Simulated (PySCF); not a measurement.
# SnF2 (SMILES [F][Sn][F]) at CCSD(T)/STO-3G

Aim: the energy change on altering one bond length of SnF2 at CCSD(T)/STO-3G, from 2 runs. The job is set up through a Python script.

The results are computed with PySCF 2.14.0.

7 further runs of the same task are left out: 7 set aside as unsound or not needed.

## (1) The system as given

The species is SnF2 (3 atoms), meant as a singlet with charge 0. SMILES: `[F][Sn][F]`. The shape comes from GFN2-xTB, which is rough for such elements, and wasn't checked as a minimum.

Bond lengths: Sn1–F2 2.077 Å, Sn1–F3 2.076 Å. Angles: F2–Sn1–F3 102.6°.

## (2) A single-point energy at CCSD(T)/STO-3G

File job.py:

```python
# SnF2
from pyscf import gto, scf, cc

system = gto.Mole()
system.atom = '''
Sn     0.005290    -0.007560    -0.865150
F      1.618310    -0.021230     0.443060
F     -1.623610     0.028790     0.422090
'''
system.verbose = 3
system.basis = 'sto-3g'
system.charge = 0
system.max_memory = 1860
system.build()

mf = scf.RHF(system)
mf.conv_tol = 1e-10
mf.kernel()
if not mf.converged:
    mf = mf.newton().run(mf.mo_coeff, mf.mo_occ)

mycc = cc.CCSD(mf, frozen=20)
mycc.kernel()
e_t = mycc.ccsd_t()
e_final = mycc.e_tot + e_t
print('E(%s) = %.9f' % ('CCSD(T)', e_final))
```

Started as:

```console
$ OMP_NUM_THREADS=1 python job.py
```

Log:

```text
converged SCF energy = -6159.31021389925
E(CCSD) = -6159.406994894255  E_corr = -0.09678099500699841
CCSD(T) correction = -0.0112194399060569
E(CCSD(T)) = -6159.418214334
```

Run time: 0.95 s. Hardware: 1 thread of Arm Neoverse V1, shared host; peak memory 0.1 GiB.

## (3) The distorted shape, same level

File input.py:

```python
from pyscf import gto, cc

mol = gto.Mole()
mol.atom = '''
Sn    -0.599699    -0.009120    -2.129379
F      3.058163    -0.040119     0.837262
F     -3.677874     0.059572     0.303152
'''
mol.basis = 'sto-3g'
mol.max_memory = 1860
mol.charge = 0
mol.verbose = 4
mol.unit = 'bohr'
mol.spin = 0
mol.build()

mf = mol.RHF()
mf.conv_tol = 1e-10
mf.kernel()
if not mf.converged:
    mf = mf.newton().run(mf.mo_coeff, mf.mo_occ)

mycc = cc.CCSD(mf, frozen=20)
mycc.kernel()
e_t = mycc.ccsd_t()
e_tot = mycc.e_tot + e_t
print('Final energy', e_tot)
```

Started as:

```console
$ OMP_NUM_THREADS=1 python input.py
```

Log:

```text
PySCF version 2.14.0

[INPUT] num. atoms = 3
[INPUT] num. electrons = 68
[INPUT] charge = 0
[INPUT] spin (= nelec alpha-beta = 2S) = 0
[INPUT] symmetry False subgroup None
[INPUT] Mole.unit = bohr
[INPUT] Symbol           X                Y                Z      unit          X                Y                Z       unit  Magmom
[INPUT]  1 Sn    -0.317347044212  -0.004826096164  -1.126818840212 AA   -0.599699000000  -0.009120000000  -2.129379000000 Bohr   0.0
[INPUT]  2 F      1.618310166879  -0.021230060525   0.443059969969 AA    3.058163000000  -0.040119000000   0.837262000000 Bohr   0.0
[INPUT]  3 F     -1.946247105435   0.031524144809   0.160421129845 AA   -3.677874000000   0.059572000000   0.303152000000 Bohr   0.0

nuclear repulsion = 222.213606182773
number of shells = 17
number of NR pGTOs = 111
number of NR cGTOs = 37
basis = sto-3g
ecp = {}

******** <class 'pyscf.scf.hf.RHF'> ********
method = RHF
initial guess = minao
damping factor = 0
level_shift factor = 0
DIIS = <class 'pyscf.scf.diis.CDIIS'>
diis_start_cycle = 1
diis_space = 8
diis_damp = 0
SCF conv_tol = 1e-10
SCF conv_tol_grad = None
SCF max_cycles = 50
direct_scf = True
direct_scf_tol = 1e-13
Set gradient conv threshold to 1e-05
Initial guess from minao.
init E= -6141.48645834495
  HOMO = -0.645466544533263  LUMO = -0.359221271228487  gap/eV = 7.78913
cycle= 1 E= -6159.03803259496  delta_E= -17.6  |g|= 0.449  |ddm|= 1.85
  HOMO = -0.0131121778870081  LUMO = 0.0824252881379797  gap/eV = 2.59971
cycle= 2 E= -6159.07615519116  delta_E= -0.0381  |g|= 0.54  |ddm|= 1.96
  HOMO = -0.187128133075492  LUMO = 0.118873424146776  gap/eV = 8.32673
cycle= 3 E= -6159.2127839281  delta_E= -0.137  |g|= 0.0813  |ddm|= 0.935
  HOMO = -0.186656744213012  LUMO = 0.131689999948074  gap/eV = 8.66266
cycle= 4 E= -6159.22010791186  delta_E= -0.00732  |g|= 0.0396  |ddm|= 0.258
  HOMO = -0.194555593347011  LUMO = 0.139080100846407  gap/eV = 9.07869
cycle= 5 E= -6159.222519458  delta_E= -0.00241  |g|= 0.0143  |ddm|= 0.16
  HOMO = -0.190696246927397  LUMO = 0.140767136941999  gap/eV = 9.01958
cycle= 6 E= -6159.22290694287  delta_E= -0.000387  |g|= 0.00324  |ddm|= 0.0923
  HOMO = -0.191365315211991  LUMO = 0.140701278326222  gap/eV = 9.03599
cycle= 7 E= -6159.22291659238  delta_E= -9.65e-06  |g|= 0.00108  |ddm|= 0.0125
  HOMO = -0.191177404318557  LUMO = 0.140639029447232  gap/eV = 9.02919
cycle= 8 E= -6159.22291833345  delta_E= -1.74e-06  |g|= 0.000333  |ddm|= 0.00663
  HOMO = -0.191161308133965  LUMO = 0.14066977564362  gap/eV = 9.02958
cycle= 9 E= -6159.2229185333  delta_E= -2e-07  |g|= 8.11e-05  |ddm|= 0.00181
  HOMO = -0.191175205914506  LUMO = 0.140668618429685  gap/eV = 9.02993
cycle= 10 E= -6159.22291854285  delta_E= -9.55e-09  |g|= 3.38e-05  |ddm|= 0.000305
  HOMO = -0.191176001168038  LUMO = 0.140665117418817  gap/eV = 9.02986
cycle= 11 E= -6159.22291854567  delta_E= -2.83e-09  |g|= 1.53e-05  |ddm|= 0.000276
  HOMO = -0.191174008329893  LUMO = 0.140667720735025  gap/eV = 9.02987
cycle= 12 E= -6159.22291854593  delta_E= -2.55e-10  |g|= 2.06e-06  |ddm|= 6.87e-05
  HOMO = -0.191174017966625  LUMO = 0.140667405273152  gap/eV = 9.02987
cycle= 13 E= -6159.22291854592  delta_E= 1e-11  |g|= 1.81e-07  |ddm|= 9.33e-06
  HOMO = -0.191173999887114  LUMO = 0.140667414102032  gap/eV = 9.02986
Extra cycle  E= -6159.22291854593  delta_E= -1.82e-11  |g|= 8.55e-08  |ddm|= 5.02e-07
converged SCF energy = -6159.22291854593

******** <class 'pyscf.cc.ccsd.CCSD'> ********
CC2 = 0
CCSD nocc = 14, nmo = 17
frozen orbitals 20
max_cycle = 50
direct = 0
conv_tol = 1e-07
conv_tol_normt = 1e-05
diis_space = 6
diis_start_cycle = 0
diis_start_energy_diff = 1e+09
Init t2, MP2 energy = -6159.31319937704  E_corr(MP2) -0.0902808311063434
Init E_corr(CCSD) = -0.0902808311063487
cycle = 1  E_corr(CCSD) = -0.10387494451579  dE = -0.0135941134  norm(t1,t2) = 0.126341
cycle = 2  E_corr(CCSD) = -0.121813505218526  dE = -0.0179385607  norm(t1,t2) = 0.0616374
cycle = 3  E_corr(CCSD) = -0.12190581115202  dE = -9.23059335e-05  norm(t1,t2) = 0.0443721
cycle = 4  E_corr(CCSD) = -0.128160771820015  dE = -0.00625496067  norm(t1,t2) = 0.0186031
cycle = 5  E_corr(CCSD) = -0.128582466883598  dE = -0.000421695064  norm(t1,t2) = 0.00636252
cycle = 6  E_corr(CCSD) = -0.12854797352984  dE = 3.44933538e-05  norm(t1,t2) = 0.0037274
cycle = 7  E_corr(CCSD) = -0.128595983322796  dE = -4.8009793e-05  norm(t1,t2) = 0.00149403
cycle = 8  E_corr(CCSD) = -0.128629854670922  dE = -3.38713481e-05  norm(t1,t2) = 0.000771021
cycle = 9  E_corr(CCSD) = -0.128646541055805  dE = -1.66863849e-05  norm(t1,t2) = 0.000421174
cycle = 10  E_corr(CCSD) = -0.128646819112989  dE = -2.78057184e-07  norm(t1,t2) = 0.000231692
cycle = 11  E_corr(CCSD) = -0.128645512823638  dE = 1.30628935e-06  norm(t1,t2) = 9.98331e-05
cycle = 12  E_corr(CCSD) = -0.128643474384812  dE = 2.03843883e-06  norm(t1,t2) = 5.17762e-05
cycle = 13  E_corr(CCSD) = -0.128644397277923  dE = -9.22893111e-07  norm(t1,t2) = 3.25241e-05
cycle = 14  E_corr(CCSD) = -0.128645511860347  dE = -1.11458242e-06  norm(t1,t2) = 1.84418e-05
cycle = 15  E_corr(CCSD) = -0.128646075261897  dE = -5.63401551e-07  norm(t1,t2) = 1.01183e-05
cycle = 16  E_corr(CCSD) = -0.128646738856966  dE = -6.63595068e-07  norm(t1,t2) = 7.33265e-06
cycle = 17  E_corr(CCSD) = -0.128646698555444  dE = 4.03015218e-08  norm(t1,t2) = 4.08433e-06
CCSD converged
E(CCSD) = -6159.351565244489  E_corr = -0.1286466985554439
CCSD(T) correction = -0.0091714456771135
Final energy -6159.360736690167
```

Wall time 1.1 s (1 thread of Arm Neoverse V1, shared host); peak memory 0.12 GiB.

## (4) Results

Level: CCSD(T)/STO-3G, 20 core orbitals frozen.

| quantity | value |
| --- | --- |
| first shape: total energy | -6159.41821 Eh |
| first shape: dipole moment (Hartree–Fock density) | 1.12 D |
| first shape: HOMO energy (Hartree–Fock orbitals) | -5.53 eV |
| first shape: LUMO energy (Hartree–Fock orbitals) | 4.24 eV |
| first shape: HOMO–LUMO gap (Hartree–Fock orbitals) | 9.77 eV |
| first shape: correlation energy (20 core orbitals frozen) | -108.0 mEh |
| first shape: (T) correction | -11.22 mEh |
| first shape: T1 diagnostic | 0.026 |
| distorted shape: total energy | -6159.36074 Eh |
| distorted shape: dipole moment (Hartree–Fock density) | 1.90 D |
| distorted shape: HOMO energy (Hartree–Fock orbitals) | -5.20 eV |
| distorted shape: LUMO energy (Hartree–Fock orbitals) | 3.83 eV |
| distorted shape: HOMO–LUMO gap (Hartree–Fock orbitals) | 9.03 eV |
| distorted shape: correlation energy (20 core orbitals frozen) | -137.8 mEh |
| distorted shape: (T) correction | -9.17 mEh |
| distorted shape: T1 diagnostic | 0.028 |
| energy change with the Sn1–F2 bond stretched from 2.077 to 2.492 Å | 1.564 eV |

With the Sn1–F2 bond stretched from 2.077 to 2.492 Å the energy rises by 1.56 eV (151 kJ/mol). The first shape isn't relaxed at this level, so the change isn't measured from a minimum. The minimal basis adds a large error of its own. The T1 diagnostic (first shape) of 0.026 is above the customary mark for such species, so a single reference may not serve. Mulliken charges (first shape) of the mean-field density run from -0.34 on F2 to +0.67 on Sn1. The triples (first shape) make up 10.4 % of the correlation energy. Relativity is left out (first shape) although the molecule holds a heavy atom. The T1 diagnostic (distorted shape) of 0.028 is above the customary mark for such species, so a single reference may not serve.
